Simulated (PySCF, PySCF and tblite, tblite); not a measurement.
# C₅H₈N₂Si: a path driven as rotation about a bond, and NMR exchange, part 2 of 2

PySCF and tblite. Atoms count from 0. The steps go on from the part before.

## 8. Shieldings: BHandHLYP/pcSseg-1

The job: settings as JSON, then the geometry in Å.

```
{"job": {"kind": "nmr", "xc": "BHandHLYP", "basis": "pcSseg-1", "pop": false}, "charge": 0, "multiplicity": 1}
Si     1.414045     1.516694     2.283344
N      1.205776     0.522455     0.890563
C     -0.043434     0.358515     0.253433
C     -0.706375    -0.862531     0.319705
C     -1.940390    -0.990411    -0.294769
C     -2.467017     0.111156    -0.951874
N     -1.848447     1.277771    -1.017016
C     -0.672537     1.396250    -0.429659
H      2.793994     1.249438     2.679831
H      0.422292     1.046284     3.248494
H      1.221929     2.957578     2.062807
H      1.980305     0.424392     0.251627
H     -0.252092    -1.686305     0.850722
H     -2.481980    -1.923514    -0.261409
H     -3.427352     0.064351    -1.447786
H     -0.198867     2.367433    -0.501445
```

What it wrote:

```text
coarse grid: 14144 points
cycle   1  E = -594.0237741759  dE =  1.583e+00  |g| = 4.049e-01  |ddm| = 3.832e+00
cycle   2  E = -594.0456823343  dE = -2.191e-02  |g| = 3.368e-01  |ddm| = 7.676e-01
cycle   3  E = -594.0676293602  dE = -2.195e-02  |g| = 7.506e-02  |ddm| = 3.528e-01
cycle   4  E = -594.0686928160  dE = -1.063e-03  |g| = 3.190e-02  |ddm| = 7.809e-02
cycle   5  E = -594.0689149072  dE = -2.221e-04  |g| = 8.309e-03  |ddm| = 3.991e-02
cycle   6  E = -594.0689330842  dE = -1.818e-05  |g| = 2.077e-03  |ddm| = 1.083e-02
cycle   7  E = -594.0689341710  dE = -1.087e-06  |g| = 5.600e-04  |ddm| = 2.509e-03
final grid: 132928 points
cycle   8  E = -594.1064826669  dE = -1.497e-05  |g| = 2.713e-03  |ddm| = 1.798e-02
cycle   9  E = -594.1064834747  dE = -8.078e-07  |g| = 2.120e-03  |ddm| = 5.660e-03
cycle  10  E = -594.1064845037  dE = -1.029e-06  |g| = 2.155e-04  |ddm| = 2.050e-03
cycle  11  E = -594.1064845119  dE = -8.267e-09  |g| = 1.257e-04  |ddm| = 2.778e-04
cycle  12  E = -594.1064845152  dE = -3.300e-09  |g| = 2.044e-05  |ddm| = 1.195e-04
cycle  13  E = -594.1064845154  dE = -1.078e-10  |g| = 9.136e-06  |ddm| = 3.329e-05
converged SCF energy = -594.1064845154

GIAO shielding tensors (ppm)
atom      isotropic    diamagn.    paramagn.     s11        s22        s33       span
  0 Si     411.214     878.636    -467.422    366.903    394.594    472.146    105.243
  1 N      235.819     325.839     -90.021    194.908    233.411    279.137     84.229
  2 C       37.946     256.183    -218.237    -75.974     39.743    150.067    226.041
  3 C       37.286     249.935    -212.650    -72.436     23.433    160.860    233.296
  4 C       56.178     258.876    -202.698    -61.024     54.606    174.952    235.976
  5 C       30.463     251.303    -220.840    -83.832     25.030    150.193    234.026
  6 N     -105.052     331.778    -436.830   -425.317   -189.528    299.688    725.006
  7 C       26.148     249.670    -223.522    -85.175     29.167    134.451    219.627
  8 H       27.311      28.998      -1.686     23.803     25.489     32.642      8.838
  9 H       27.633      29.455      -1.823     23.722     26.841     32.335      8.614
 10 H       27.169      29.019      -1.850     22.955     25.943     32.609      9.654
 11 H       30.064      34.775      -4.712     22.663     26.785     40.743     18.080
 12 H       23.882      32.606      -8.724     20.692     22.320     28.633      7.941
 13 H       24.509      30.945      -6.436     21.574     24.059     27.894      6.321
 14 H       23.117      28.714      -5.597     19.209     23.392     26.750      7.541
 15 H       22.973      31.596      -8.623     18.917     21.393     28.608      9.691
```

It took 64 s on 1 thread of Intel Xeon at 2.50GHz, shared host; peak memory 0.86 GiB.

Key values: HOMO -8.29 eV, LUMO 0.28 eV; dipole 2.00 D.

## 9. Shieldings, end: BHandHLYP/pcSseg-1

The job: settings as JSON, then the geometry in Å.

```
{"job": {"kind": "nmr", "xc": "BHandHLYP", "basis": "pcSseg-1", "pop": false}, "charge": 0, "multiplicity": 1}
Si     2.719348     0.467860     0.318313
N      1.204989    -0.200211     0.834115
C     -0.017381    -0.127004     0.213490
C     -1.149393    -0.730018     0.768085
C     -2.361320    -0.630788     0.111336
C     -2.412821     0.069212    -1.084594
N     -1.349161     0.644009    -1.622508
C     -0.194745     0.550012    -0.998158
H      3.628420     0.050332     1.383118
H      2.622312     1.926172     0.231110
H      3.105205    -0.098947    -0.975219
H      1.172334    -0.719119     1.699152
H     -1.068150    -1.268148     1.703977
H     -3.248320    -1.089028     0.521815
H     -3.335648     0.177424    -1.637343
H      0.644885     1.036153    -1.476957
```

What it wrote:

```text
coarse grid: 14144 points
cycle   1  E = -594.0309324121  dE =  1.627e+00  |g| = 3.905e-01  |ddm| = 3.865e+00
cycle   2  E = -594.0535937692  dE = -2.266e-02  |g| = 3.226e-01  |ddm| = 8.428e-01
cycle   3  E = -594.0742613100  dE = -2.067e-02  |g| = 8.617e-02  |ddm| = 3.901e-01
cycle   4  E = -594.0757277016  dE = -1.466e-03  |g| = 3.567e-02  |ddm| = 8.970e-02
cycle   5  E = -594.0760130342  dE = -2.853e-04  |g| = 7.977e-03  |ddm| = 4.225e-02
cycle   6  E = -594.0760298373  dE = -1.680e-05  |g| = 2.417e-03  |ddm| = 1.051e-02
cycle   7  E = -594.0760314754  dE = -1.638e-06  |g| = 7.276e-04  |ddm| = 3.037e-03
final grid: 132928 points
cycle   8  E = -594.1135040584  dE = -1.499e-05  |g| = 2.708e-03  |ddm| = 1.747e-02
cycle   9  E = -594.1135048727  dE = -8.143e-07  |g| = 2.092e-03  |ddm| = 5.492e-03
cycle  10  E = -594.1135058955  dE = -1.023e-06  |g| = 2.296e-04  |ddm| = 1.985e-03
cycle  11  E = -594.1135059040  dE = -8.541e-09  |g| = 1.485e-04  |ddm| = 3.399e-04
cycle  12  E = -594.1135059093  dE = -5.337e-09  |g| = 3.168e-05  |ddm| = 1.656e-04
cycle  13  E = -594.1135059096  dE = -2.415e-10  |g| = 1.122e-05  |ddm| = 4.166e-05
converged SCF energy = -594.1135059096

GIAO shielding tensors (ppm)
atom      isotropic    diamagn.    paramagn.     s11        s22        s33       span
  0 Si     419.618     878.551    -458.933    384.863    409.893    464.099     79.237
  1 N      211.869     327.289    -115.420    176.336    192.741    266.529     90.193
  2 C       35.406     255.198    -219.792    -65.506     14.071    157.653    223.158
  3 C       56.570     254.261    -197.691    -41.008     48.940    161.777    202.785
  4 C       55.105     257.790    -202.685    -63.734     53.709    175.341    239.075
  5 C       39.177     251.027    -211.849    -70.860     38.502    149.890    220.750
  6 N     -108.639     330.784    -439.423   -437.968   -195.801    307.851    745.819
  7 C       45.878     252.533    -206.655    -50.817     45.017    143.434    194.251
  8 H       27.503      28.813      -1.310     23.683     26.313     32.515      8.832
  9 H       27.176      29.523      -2.347     24.126     25.055     32.346      8.220
 10 H       27.176      29.535      -2.358     24.134     25.060     32.334      8.200
 11 H       28.971      35.127      -6.156     19.566     29.546     37.802     18.236
 12 H       24.873      32.971      -8.098     20.980     24.273     29.366      8.387
 13 H       24.646      30.190      -5.544     21.805     24.142     27.992      6.187
 14 H       23.581      28.862      -5.281     19.648     24.113     26.982      7.334
 15 H       23.544      32.971      -9.427     18.618     22.917     29.096     10.478
```

It took 67 s on 1 thread of Intel Xeon at 2.50GHz, shared host; peak memory 0.86 GiB.

This run: HOMO -7.13 eV, LUMO 0.47 eV; dipole 3.26 D.

## 10. Single-point energy, saddle of leg 1: BHandHLYP/pcSseg-1

The job: settings as JSON, then the geometry in Å.

```
{"job": {"kind": "sp", "xc": "BHandHLYP", "basis": "pcSseg-1", "pop": false}, "charge": 0, "multiplicity": 1}
Si     2.642325    -0.196173     0.292240
N      1.201924     0.535865     0.891177
C     -0.058952     0.342807     0.287262
C     -0.729109    -0.875260     0.334040
C     -1.953343    -0.993216    -0.301177
C     -2.460403     0.113911    -0.964435
N     -1.829710     1.274274    -1.021071
C     -0.663128     1.383925    -0.413663
H      3.692307     0.403840     1.109858
H      2.706216     0.157984    -1.123581
H      2.690157    -1.662689     0.415822
H      1.133368     0.728345     1.878998
H     -0.286932    -1.709451     0.860723
H     -2.499113    -1.924428    -0.284296
H     -3.412309     0.074211    -1.476977
H     -0.173300     2.346057    -0.484921
```

What it wrote:

```text
coarse grid: 14144 points
cycle   1  E = -594.0229791316  dE =  1.584e+00  |g| = 4.058e-01  |ddm| = 3.833e+00
cycle   2  E = -594.0447570003  dE = -2.178e-02  |g| = 3.386e-01  |ddm| = 7.887e-01
cycle   3  E = -594.0670432223  dE = -2.229e-02  |g| = 7.907e-02  |ddm| = 3.689e-01
cycle   4  E = -594.0682227006  dE = -1.179e-03  |g| = 3.459e-02  |ddm| = 8.491e-02
cycle   5  E = -594.0684923210  dE = -2.696e-04  |g| = 8.043e-03  |ddm| = 4.309e-02
cycle   6  E = -594.0685092956  dE = -1.697e-05  |g| = 1.945e-03  |ddm| = 1.066e-02
cycle   7  E = -594.0685102260  dE = -9.305e-07  |g| = 5.905e-04  |ddm| = 2.558e-03
final grid: 132928 points
cycle   8  E = -594.1064788604  dE = -1.515e-05  |g| = 2.772e-03  |ddm| = 1.898e-02
cycle   9  E = -594.1064796771  dE = -8.167e-07  |g| = 2.196e-03  |ddm| = 5.686e-03
cycle  10  E = -594.1064807710  dE = -1.094e-06  |g| = 2.226e-04  |ddm| = 2.050e-03
cycle  11  E = -594.1064807801  dE = -9.112e-09  |g| = 1.226e-04  |ddm| = 2.662e-04
cycle  12  E = -594.1064807833  dE = -3.144e-09  |g| = 2.189e-05  |ddm| = 1.331e-04
cycle  13  E = -594.1064807834  dE = -1.085e-10  |g| = 1.066e-05  |ddm| = 3.455e-05
converged SCF energy = -594.1064807834
```

Run time: 33 s. Hardware: 1 thread of Intel Xeon at 2.50GHz, shared host; peak memory 0.64 GiB.

This run: HOMO -8.30 eV, LUMO 0.29 eV; dipole 2.63 D.

## 11. Barriers, rates and exchange

The job: settings as JSON, then the geometry in Å.

```
{"job": {"smiles": "[SiH3]Nc1cccnc1", "charge": 0, "mult": 1, "motion": "rotation", "what": "aryl amine", "atoms": [2, 1], "drives": [{"terms": [["t", [3, 2, 1, 0], 0.25], ["t", [3, 2, 1, 11], 0.25], ["t", [7, 2, 1, 0], 0.25], ["t", [7, 2, 1, 11], 0.25]], "by": 180, "n": 12}], "flip": [2, 1], "study": "path", "level": {"kind": "nmr", "xc": "BHandHLYP", "basis": "pcSseg-1"}, "fields": [200, 250, 270], "first": 0, "seed": 989, "kind": "path"}, "charge": 0, "multiplicity": 1}
Si     2.596586    -0.486295     0.592943
N      1.307404     0.660963     0.433716
C      0.003869     0.435660     0.065271
C     -0.474184    -0.838328    -0.244412
C     -1.798953    -0.990464    -0.607024
C     -2.613771     0.131551    -0.652402
N     -2.175121     1.345055    -0.361921
C     -0.913678     1.491018    -0.015922
H      3.725011     0.342472     1.004817
H      2.844152    -1.144875    -0.692572
H      2.255110    -1.486119     1.608365
H      1.494463     1.634007     0.623769
H      0.191641    -1.687176    -0.197787
H     -2.192669    -1.965619    -0.850450
H     -3.656187     0.063211    -0.931007
H     -0.601271     2.503882     0.213204
```

What it wrote:

```text
stationary points (kcal/mol above the start)
  n  kind          group   xTB      DFT    lowest mode
  0  minimum      Cs       0.00     0.00      66.5
  1  saddle       C1       8.57     4.80    -206.8
  2  saddle       C1       8.48     4.80    -196.2
  3  minimum      Cs       0.22     0.37      67.5

GFN2-xTB energies: T/K, barrier G, reaction G (kcal/mol), k forward, k back (1/s)
 150.00     7.78     0.19       55.4        106
 200.00     7.80     0.19   4.87e+04   7.88e+04
 250.00     7.83     0.19   2.92e+06   4.29e+06
 298.15     7.87     0.19   4.17e+07   5.75e+07
 350.00     7.93     0.19   3.25e+08   4.27e+08
 400.00     7.99     0.19   1.43e+09   1.81e+09
 500.00     8.14     0.18   1.15e+10   1.39e+10

BHandHLYP/pcSseg-1 + D3(BJ) energies: T/K, barrier G, reaction G (kcal/mol), k forward, k back (1/s)
 150.00     4.04     0.34   1.48e+07   4.68e+07
 200.00     4.06     0.34   5.73e+08   1.35e+09
 250.00     4.08     0.34   5.28e+09   1.05e+10
 298.15     4.12     0.34   2.25e+10   3.99e+10
 350.00     4.17     0.34    6.9e+10   1.12e+11
 400.00     4.23     0.34   1.56e+11   2.38e+11
 500.00     4.37     0.34    4.9e+11   6.86e+11
```

Barriers by level (kcal/mol; entropies in cal/(mol K)). Zero-point and thermal terms come from xTB in every row. ΔG‡ leaves symmetry out; the rate counts equivalent paths (a factor of 2) and all 2 saddles; effective ΔG‡, where given, is the barrier that would give that rate by Eyring's equation alone:

```csv
level,ΔE‡,with zero-point,ΔH‡,ΔS‡,ΔG‡ (298 K),ΔE of reaction,k at 298 K (1/s),effective ΔG‡
GFN2-xTB,8.49,7.75,7.52,-1.2,7.87,0.22,4.2e+07,7.06
BHandHLYP/pcSseg-1 + D3(BJ),4.80,4.03,3.82,-1.0,4.12,0.37,2.2e+10,3.33
```

Sites that the driver pairs across this motion, and where their lines would merge (no couplings; faster rotations or exchange between molecules can average them sooner):

```csv
nucleus,sites: shielding (ppm),proton frequency (MHz),spread (Hz),coalescence (K),lines at 298 K
13C,C3: 61.9; C3 (end): 56.6,270,362,82,–
13C,C7: 40.9; C7 (end): 45.9,270,340,81,–
15N,N1: 214.7; N1 (end): 211.9,270,78,77,–
13C,C4: 55.9; C4 (end): 55.1,270,57,76,–
1H,H11: 28.84; H11 (end): 28.97,270,35,74,–
15N,N6: -109.6; N6 (end): -108.6,270,26,73,–
29Si,Si0: 420.1; Si0 (end): 419.6,270,24,73,–
1H,H15: 23.60; H15 (end): 23.54,270,15,72,–
```

Rows that set an atom against itself at the end compare its shielding in the two forms.

## 12. Results

This closing draws on all 2 parts.

| quantity | value |
| --- | --- |
| barrier (BHandHLYP/pcSseg-1 + D3(BJ)) | ΔE‡ 4.8, ΔG‡(298 K) 4.1 kcal/mol |
| barrier (GFN2-xTB) | ΔE‡ 8.5 kcal/mol |
| rate at 298 K | 2.2e+10 s⁻¹ |
| end of the path | 0.4 kcal/mol from the start |

In words: DFT puts the top 4.8 kcal/mol above the start (xTB: 8.5); the rate from the DFT barrier is 2.2e+10 s⁻¹ at 298 K. An error of 1.4 kcal/mol changes that rate tenfold.
